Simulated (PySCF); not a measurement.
**Solver options tried on P²⁺**

Aim: find out which solver settings change the answer for P²⁺.

The runs use PySCF 2.14.0; method and basis as typed in the scripts.

1 further run of the same task is left out (it didn't finish).

### 1 The atom

P²⁺: 1 atom, charge 2, spin multiplicity 2.

### 2 The base run

The input, input.py:

```python
from pyscf import gto, scf, cc

mol = gto.M(
    atom='P 0 0 0',
    basis='crenbl',
    ecp={'P': 'crenbl'},
    charge=2,
    spin=1,
    verbose=4,
)
mf = scf.UHF(mol)
mf.kernel()
mycc = cc.CCSD(mf)
mycc.kernel()
mf.dip_moment()
print('orbital energies (hartree):', [e[max(0, n-3):n+3].round(4) for e, n in zip(mf.mo_energy, mol.nelec)])
```

On the command line:

```sh
OMP_NUM_THREADS=1 python input.py
```

The log of this run is left out.

Base result: E(SCF) = -5.265553 Eh, 7 cycles, E(CCSD) − E(SCF) = -0.03507 Eh, ⟨S²⟩ = 0.750.

### 3 DIIS space 4

Variant 1 changes DIIS space: default → 4.

Edit input.py of step 2 so:

```diff
@@ -11,2 +11,3 @@
 mf = scf.UHF(mol)
+mf.diis_space = 4
 mf.kernel()
```

On the command line:

```sh
OMP_NUM_THREADS=1 python input.py
```

Output:

```text
PySCF version 2.14.0

[INPUT] verbose = 4
[INPUT] num. atoms = 1
[INPUT] num. electrons = 3
[INPUT] charge = 2
[INPUT] spin (= nelec alpha-beta = 2S) = 1
[INPUT] symmetry False subgroup None
[INPUT] Mole.unit = angstrom
[INPUT] Symbol           X                Y                Z      unit          X                Y                Z       unit  Magmom
[INPUT]  1 P      0.000000000000   0.000000000000   0.000000000000 AA    0.000000000000   0.000000000000   0.000000000000 Bohr   0.0

nuclear repulsion = 0
number of shells = 8
number of NR pGTOs = 16
number of NR cGTOs = 16
basis = crenbl
ecp = {'P': 'crenbl'}

******** <class 'pyscf.scf.uhf.UHF'> ********
method = UHF
initial guess = minao
damping factor = 0
level_shift factor = 0
DIIS = <class 'pyscf.scf.diis.CDIIS'>
diis_start_cycle = 1
diis_space = 4
diis_damp = 0
SCF conv_tol = 1e-09
SCF conv_tol_grad = None
SCF max_cycles = 50
direct_scf = True
direct_scf_tol = 1e-13
number electrons alpha = 2  beta = 1
Set gradient conv threshold to 3.16228e-05
init E= 2.82313635519917

[... the frontier-level lines of each cycle are left out ...]

cycle= 1 E= -5.13978055719193  delta_E= -7.96  |g|= 0.452  |ddm|= 1.61
cycle= 2 E= -5.26200049697173  delta_E= -0.122  |g|= 0.0566  |ddm|= 0.82
cycle= 3 E= -5.26544083225854  delta_E= -0.00344  |g|= 0.00932  |ddm|= 0.16
cycle= 4 E= -5.26554958807559  delta_E= -0.000109  |g|= 0.00159  |ddm|= 0.028
cycle= 5 E= -5.26555280372924  delta_E= -3.22e-06  |g|= 5.23e-05  |ddm|= 0.00738
cycle= 6 E= -5.26555280626665  delta_E= -2.54e-09  |g|= 1.06e-05  |ddm|= 0.000194
cycle= 7 E= -5.26555280638441  delta_E= -1.18e-10  |g|= 6.37e-07  |ddm|= 4.1e-05
Extra cycle  E= -5.26555280638481  delta_E= -3.96e-13  |g|= 1.56e-07  |ddm|= 1.64e-06
converged SCF energy = -5.26555280638481  <S^2> = 0.75011197  2S+1 = 2.000112

******** <class 'pyscf.cc.uccsd.UCCSD'> ********
CC2 = 0
CCSD nocc = (np.int64(2), np.int64(1)), nmo = (16, 16)
max_cycle = 50
direct = 0
conv_tol = 1e-07
conv_tol_normt = 1e-06
diis_space = 6
diis_start_cycle = 0
diis_start_energy_diff = 1e+09
Init t2, MP2 energy = -0.0215811633582504
Init E_corr(UCCSD) = -0.0215811633582708
cycle = 1  E_corr(UCCSD) = -0.0297869719788335  dE = -0.00820580862  norm(t1,t2) = 0.045678
cycle = 2  E_corr(UCCSD) = -0.0329791275431935  dE = -0.00319215556  norm(t1,t2) = 0.018611
cycle = 3  E_corr(UCCSD) = -0.035088440245218  dE = -0.0021093127  norm(t1,t2) = 0.00755647
cycle = 4  E_corr(UCCSD) = -0.035064490598809  dE = 2.39496464e-05  norm(t1,t2) = 0.000199777
cycle = 5  E_corr(UCCSD) = -0.03506995145948  dE = -5.46086067e-06  norm(t1,t2) = 2.59723e-05
cycle = 6  E_corr(UCCSD) = -0.0350678629388598  dE = 2.08852062e-06  norm(t1,t2) = 6.26239e-06
cycle = 7  E_corr(UCCSD) = -0.0350685063387093  dE = -6.4339985e-07  norm(t1,t2) = 2.17697e-06
cycle = 8  E_corr(UCCSD) = -0.0350684476557501  dE = 5.86829593e-08  norm(t1,t2) = 2.43943e-07
UCCSD converged
E(UCCSD) = -5.300621254040559  E_corr = -0.03506844765575007

WARN: System has nonzero charge 2; the dipole moment is origin-dependent.
Location of origin: [0. 0. 0.]

Dipole moment(X, Y, Z, Debye): -0.00000,  0.00000,  0.00000
orbital energies (hartree): [array([-1.4729, -1.0842, -0.6904, -0.6904, -0.1703]), array([-1.3601, -0.6633, -0.6633, -0.6097])]
```

It took 0.58 s on 1 thread of Intel Xeon Platinum 8488C, shared host.

Result: E(SCF) = -5.265553 Eh (no change), 7 cycles, E(CCSD) − E(SCF) = -0.03507 Eh, ⟨S²⟩ = 0.750.

### 4 Initial guess atom

Variant 2 changes initial guess: minao → atom.

Edit input.py of step 2 so:

```diff
@@ -11,2 +11,3 @@
 mf = scf.UHF(mol)
+mf.init_guess = 'atom'
 mf.kernel()
```

On the command line:

```sh
OMP_NUM_THREADS=1 python input.py
```

Output:

```text
[... 21 set-up lines left out, the same as in an earlier log ...]
initial guess = atom
[... 4 set-up lines left out, the same as in an earlier log ...]
diis_space = 8
[... 8 set-up lines left out, the same as in an earlier log ...]
Spherically averaged atomic HF for {'P'}
[... 1 set-up line left out, the same as in an earlier log ...]
******** <class 'pyscf.scf.atom_hf.AtomSphAverageRHF'> ********
method = AtomSphAverageRHF
[... 5 set-up lines left out, the same as in an earlier log ...]
diis_space = 8
[... 6 set-up lines left out, the same as in an earlier log ...]
atom = P
[... 1 set-up line left out, the same as in an earlier log ...]
Initial guess from minao.
init E= 2.82313635519917
cycle= 1 E= -5.97325946478411  delta_E= -8.8  |g|=    0  |ddm|= 2.01
cycle= 2 E= -5.99308274867325  delta_E= -0.0198  |g|=    0  |ddm|= 0.328
cycle= 3 E= -5.99358160041051  delta_E= -0.000499  |g|=    0  |ddm|= 0.0612
cycle= 4 E= -5.9936036254258  delta_E= -2.2e-05  |g|=    0  |ddm|= 0.0211
cycle= 5 E= -5.99360440081602  delta_E= -7.75e-07  |g|=    0  |ddm|= 0.00381
cycle= 6 E= -5.99360440101261  delta_E= -1.97e-10  |g|=    0  |ddm|= 7.68e-05
Extra cycle  E= -5.99360440101262  delta_E= -1.07e-14  |g|=    0  |ddm|= 4.66e-07
Atomic HF for atom  P  converged. SCF energy = -5.99360440101262

init E= -5.99360440101262

[... the frontier-level lines of each cycle are left out ...]

cycle= 1 E= -5.19675389040501  delta_E= 0.797  |g|= 0.251  |ddm|= 0.769
cycle= 2 E= -5.26257521721842  delta_E= -0.0658  |g|= 0.0492  |ddm|= 0.63
cycle= 3 E= -5.26547379201379  delta_E= -0.0029  |g|= 0.00768  |ddm|= 0.134
cycle= 4 E= -5.26555171035046  delta_E= -7.79e-05  |g|= 0.000958  |ddm|= 0.0272
cycle= 5 E= -5.26555280110497  delta_E= -1.09e-06  |g|= 7.24e-05  |ddm|= 0.00455
cycle= 6 E= -5.26555280636492  delta_E= -5.26e-09  |g|= 4.33e-06  |ddm|= 0.000309
cycle= 7 E= -5.26555280638483  delta_E= -1.99e-11  |g|= 8.54e-08  |ddm|= 1.62e-05
Extra cycle  E= -5.26555280638484  delta_E= -7.11e-15  |g|= 1.41e-08  |ddm|= 2.74e-07
converged SCF energy = -5.26555280638484  <S^2> = 0.75011197  2S+1 = 2.000112

******** <class 'pyscf.cc.uccsd.UCCSD'> ********
CC2 = 0
CCSD nocc = (np.int64(2), np.int64(1)), nmo = (16, 16)
max_cycle = 50
direct = 0
conv_tol = 1e-07
conv_tol_normt = 1e-06
diis_space = 6
diis_start_cycle = 0
diis_start_energy_diff = 1e+09
Init t2, MP2 energy = -0.0215811648824544
Init E_corr(UCCSD) = -0.0215811648824546
cycle = 1  E_corr(UCCSD) = -0.02978697281128  dE = -0.00820580793  norm(t1,t2) = 0.045678
cycle = 2  E_corr(UCCSD) = -0.0329791279185635  dE = -0.00319215511  norm(t1,t2) = 0.018611
cycle = 3  E_corr(UCCSD) = -0.0350884402869422  dE = -0.00210931237  norm(t1,t2) = 0.00755647
cycle = 4  E_corr(UCCSD) = -0.035064490645485  dE = 2.39496415e-05  norm(t1,t2) = 0.000199776
cycle = 5  E_corr(UCCSD) = -0.0350699514973166  dE = -5.46085183e-06  norm(t1,t2) = 2.59723e-05
cycle = 6  E_corr(UCCSD) = -0.0350678629819365  dE = 2.08851538e-06  norm(t1,t2) = 6.26238e-06
cycle = 7  E_corr(UCCSD) = -0.0350685063800245  dE = -6.43398088e-07  norm(t1,t2) = 2.17697e-06
cycle = 8  E_corr(UCCSD) = -0.0350684476975281  dE = 5.86824964e-08  norm(t1,t2) = 2.43942e-07
UCCSD converged
E(UCCSD) = -5.300621254082365  E_corr = -0.03506844769752811

WARN: System has nonzero charge 2; the dipole moment is origin-dependent.
Location of origin: [0. 0. 0.]

Dipole moment(X, Y, Z, Debye):  0.00000, -0.00000,  0.00000
orbital energies (hartree): [array([-1.4729, -1.0842, -0.6904, -0.6904, -0.1703]), array([-1.3601, -0.6633, -0.6633, -0.6097])]
```

Wall time 0.63 s (1 thread of Intel Xeon Platinum 8488C, shared host).

Result: E(SCF) = -5.265553 Eh (no change), 7 cycles, E(CCSD) − E(SCF) = -0.03507 Eh, ⟨S²⟩ = 0.750.

### 5 Smearing width 0.05 hartree

Variant 3 changes smearing width: none → 0.05 hartree; step after the SCF: ccsd → none.

Edit input.py of step 2 so:

```diff
@@ -1,2 +1,2 @@
-from pyscf import gto, scf, cc
+from pyscf import gto, scf
 
@@ -11,5 +11,4 @@
 mf = scf.UHF(mol)
+mf = scf.addons.smearing_(mf, sigma=0.05, method='fermi')
 mf.kernel()
-mycc = cc.CCSD(mf)
-mycc.kernel()
 mf.dip_moment()
```

On the command line:

```sh
OMP_NUM_THREADS=1 python input.py
```

Output:

```text
[... 19 set-up lines left out, the same as in an earlier log ...]
******** <class 'pyscf.scf.smearing.SmearingUHF'> ********
method = SmearingUHF
[... 14 set-up lines left out, the same as in an earlier log ...]
init E= 2.82313635519917
    sigma = 0.05  Optimized mu = -0.252586880885  entropy = 2.7145864526
    Total E(T) = -4.99195721278721  Free energy = -5.12768653541741  E0 = -5.05982187410231
cycle= 1 E= -4.99195721278721  delta_E= -7.82  |g|= 0.641  |ddm|=  1.5
    sigma = 0.05  Optimized mu = -0.892160584273  entropy = 2.7036118579
    Total E(T) = -5.09031439419604  Free energy = -5.22549498709085  E0 = -5.15790469064345
cycle= 2 E= -5.09031439419604  delta_E= -0.0984  |g|= 0.0945  |ddm|= 0.748
    sigma = 0.05  Optimized mu = -0.820628097823  entropy = 2.70358762985
    Total E(T) = -5.0921102749533  Free energy = -5.22728965644595  E0 = -5.15969996569963
cycle= 3 E= -5.0921102749533  delta_E= -0.0018  |g|= 0.0073  |ddm|= 0.129
    sigma = 0.05  Optimized mu = -0.823455295032  entropy = 2.70358145443
    Total E(T) = -5.09214920030063  Free energy = -5.22732827302234  E0 = -5.15973873666149
cycle= 4 E= -5.09214920030063  delta_E= -3.89e-05  |g|= 0.000749  |ddm|= 0.0274
    sigma = 0.05  Optimized mu = -0.822863899489  entropy = 2.70358226725
    Total E(T) = -5.09214918712088  Free energy = -5.22732830048332  E0 = -5.1597387438021
cycle= 5 E= -5.09214918712088  delta_E= 1.32e-08  |g|= 2.17e-05  |ddm|= 0.000301
    sigma = 0.05  Optimized mu = -0.822849734999  entropy = 2.70358225643
    Total E(T) = -5.09214918771726  Free energy = -5.2273283005387  E0 = -5.15973874412798
cycle= 6 E= -5.09214918771726  delta_E= -5.96e-10  |g|= 2.7e-08  |ddm|= 2.41e-05
    sigma = 0.05  Optimized mu = -0.822849758453  entropy = 2.70358225634
    Total E(T) = -5.0921491877215  Free energy = -5.2273283005387  E0 = -5.1597387441301
Extra cycle  E= -5.0921491877215  delta_E= -4.24e-12  |g|= 2.1e-09  |ddm|= 2.21e-08
converged SCF energy = -5.0921491877215  <S^2> = -1.0658141e-14  2S+1 = 1

WARN: System has nonzero charge 2; the dipole moment is origin-dependent.
Location of origin: [0. 0. 0.]

Dipole moment(X, Y, Z, Debye):  0.00000,  0.00000,  0.00000
orbital energies (hartree): [array([-1.4307, -0.7424, -0.7424, -0.7424, -0.1686]), array([-1.4307, -0.7424, -0.7424, -0.7424])]
```

It took 0.55 s on 1 thread of Intel Xeon Platinum 8488C, shared host.

This run: E(SCF) = -5.092149 Eh, 6 cycles, ⟨S²⟩ = 0.000.

Smearing with one chemical potential does not keep the typed spin. The energy is that at the smeared occupations, without the entropy term. Smearing with one chemical potential need not keep the typed spin, and ⟨S²⟩ has no meaning at fractional occupations. Both spins end with the same levels: the smearing has lost the typed open shell.

### 6 Level shift 1 hartree

Variant 4 changes level shift: none → 1 hartree.

Edit input.py of step 2 so:

```diff
@@ -11,2 +11,3 @@
 mf = scf.UHF(mol)
+mf.level_shift = 1.0
 mf.kernel()
```

On the command line:

```sh
OMP_NUM_THREADS=1 python input.py
```

Output:

```text
[... 23 set-up lines left out, the same as in an earlier log ...]
level_shift factor = 1.0
[... 11 set-up lines left out, the same as in an earlier log ...]
init E= 2.82313635519917

[... the frontier-level lines of each cycle are left out ...]

cycle= 1 E= -5.08291554983194  delta_E= -7.91  |g|= 0.802  |ddm|= 1.54
cycle= 2 E= -5.22854168927345  delta_E= -0.146  |g|= 0.216  |ddm|= 0.398
cycle= 3 E= -5.25528903902939  delta_E= -0.0267  |g|= 0.0993  |ddm|= 0.268
cycle= 4 E= -5.26310761906259  delta_E= -0.00782  |g|= 0.0475  |ddm|= 0.176
cycle= 5 E= -5.26498859183447  delta_E= -0.00188  |g|= 0.0224  |ddm|= 0.0874
cycle= 6 E= -5.26542851521437  delta_E= -0.00044  |g|= 0.0104  |ddm|= 0.04
cycle= 7 E= -5.26552501688782  delta_E= -9.65e-05  |g|= 0.00491  |ddm|= 0.0181
cycle= 8 E= -5.26554648257259  delta_E= -2.15e-05  |g|= 0.00233  |ddm|= 0.00822
cycle= 9 E= -5.26555137467665  delta_E= -4.89e-06  |g|= 0.0011  |ddm|= 0.00384
cycle= 10 E= -5.26555247872271  delta_E= -1.1e-06  |g|= 0.000525  |ddm|= 0.00177
cycle= 11 E= -5.26555273106099  delta_E= -2.52e-07  |g|= 0.00025  |ddm|= 0.000826
cycle= 12 E= -5.26555278898709  delta_E= -5.79e-08  |g|= 0.00012  |ddm|= 0.000387
cycle= 13 E= -5.26555280234951  delta_E= -1.34e-08  |g|= 5.75e-05  |ddm|= 0.000182
cycle= 14 E= -5.26555280544603  delta_E= -3.1e-09  |g|= 2.77e-05  |ddm|= 8.59e-05
cycle= 15 E= -5.2655528061658  delta_E= -7.2e-10  |g|= 1.33e-05  |ddm|= 4.08e-05
Extra cycle  E= -5.26555280636988  delta_E= -2.04e-10  |g|= 3.37e-06  |ddm|= 2.95e-05
converged SCF energy = -5.26555280636988  <S^2> = 0.75011195  2S+1 = 2.000112

******** <class 'pyscf.cc.uccsd.UCCSD'> ********
CC2 = 0
CCSD nocc = (np.int64(2), np.int64(1)), nmo = (16, 16)
max_cycle = 50
direct = 0
conv_tol = 1e-07
conv_tol_normt = 1e-06
diis_space = 6
diis_start_cycle = 0
diis_start_energy_diff = 1e+09
Init t2, MP2 energy = -0.0215812049236695
Init E_corr(UCCSD) = -0.0215812049341702
cycle = 1  E_corr(UCCSD) = -0.0297869985917254  dE = -0.00820579366  norm(t1,t2) = 0.045678
cycle = 2  E_corr(UCCSD) = -0.0329791412445537  dE = -0.00319214265  norm(t1,t2) = 0.0186109
cycle = 3  E_corr(UCCSD) = -0.0350884412872744  dE = -0.00210930004  norm(t1,t2) = 0.00755645
cycle = 4  E_corr(UCCSD) = -0.0350644917804484  dE = 2.39495068e-05  norm(t1,t2) = 0.000199776
cycle = 5  E_corr(UCCSD) = -0.0350699524733035  dE = -5.46069286e-06  norm(t1,t2) = 2.59715e-05
cycle = 6  E_corr(UCCSD) = -0.0350678640576452  dE = 2.08841566e-06  norm(t1,t2) = 6.26209e-06
cycle = 7  E_corr(UCCSD) = -0.0350685074373644  dE = -6.43379719e-07  norm(t1,t2) = 2.1769e-06
cycle = 8  E_corr(UCCSD) = -0.0350684487543155  dE = 5.86830488e-08  norm(t1,t2) = 2.43941e-07
UCCSD converged
E(UCCSD) = -5.300621255124196  E_corr = -0.03506844875431553

WARN: System has nonzero charge 2; the dipole moment is origin-dependent.
Location of origin: [0. 0. 0.]

Dipole moment(X, Y, Z, Debye):  0.00000,  0.00000, -0.00000
orbital energies (hartree): [array([-1.4729, -1.0842, -0.6904, -0.6904, -0.1703]), array([-1.3601, -0.6633, -0.6633, -0.6097])]
```

It took 0.65 s on 1 thread of Intel Xeon Platinum 8488C, shared host.

This run: E(SCF) = -5.265553 Eh (no change), 15 cycles, E(CCSD) − E(SCF) = -0.03507 Eh, ⟨S²⟩ = 0.750.

### 7 All runs together

| run | E(SCF) (hartree) | from base (eV) | cycles | gap, α spin (eV) | after the SCF |
| --- | --- | --- | --- | --- | --- |
| base | -5.265553 | 0 | 7 | 10.72 | CCSD correlation -0.954 eV |
| DIIS space 4 | -5.265553 | 0.0000 | 7 | 10.72 | CCSD correlation -0.954 eV |
| initial guess atom | -5.265553 | 0.0000 | 7 | 10.72 | CCSD correlation -0.954 eV |
| smearing width 0.05 hartree | -5.092149 | not comparable | 6 | n/a | n/a |
| level shift 1 hartree | -5.265553 | 0.0000 | 15 | 10.72 | CCSD correlation -0.954 eV |

Wall time on 1 thread of Intel Xeon Platinum 8488C, shared host, start-up included: base 0.57 s; DIIS space 4 0.58 s; initial guess atom 0.63 s; smearing width 0.05 hartree 0.55 s; level shift 1 hartree 0.65 s.

Distance from each run's final energy (log10 hartree) by cycle:

| run | cycle 1 | cycle 2 | cycle 3 | cycle 5 | cycle 8 | cycle 12 |
| --- | --- | --- | --- | --- | --- | --- |
| base | -0.9 | -2.4 | -4.0 | -8.6 | done | done |
| DIIS space 4 | -0.9 | -2.4 | -4.0 | -8.6 | done | done |
| initial guess atom | -1.2 | -2.5 | -4.1 | -8.3 | done | done |
| smearing width 0.05 hartree | -1.0 | -2.7 | -4.4 | -9.2 | done | done |
| level shift 1 hartree | -0.7 | -1.4 | -2.0 | -3.2 | -5.2 | -7.8 |

With DIIS space 4 or initial guess atom or level shift 1 hartree the SCF ends at the base energy. The base needs 7 cycles and the run with level shift 1 hartree needs 15.
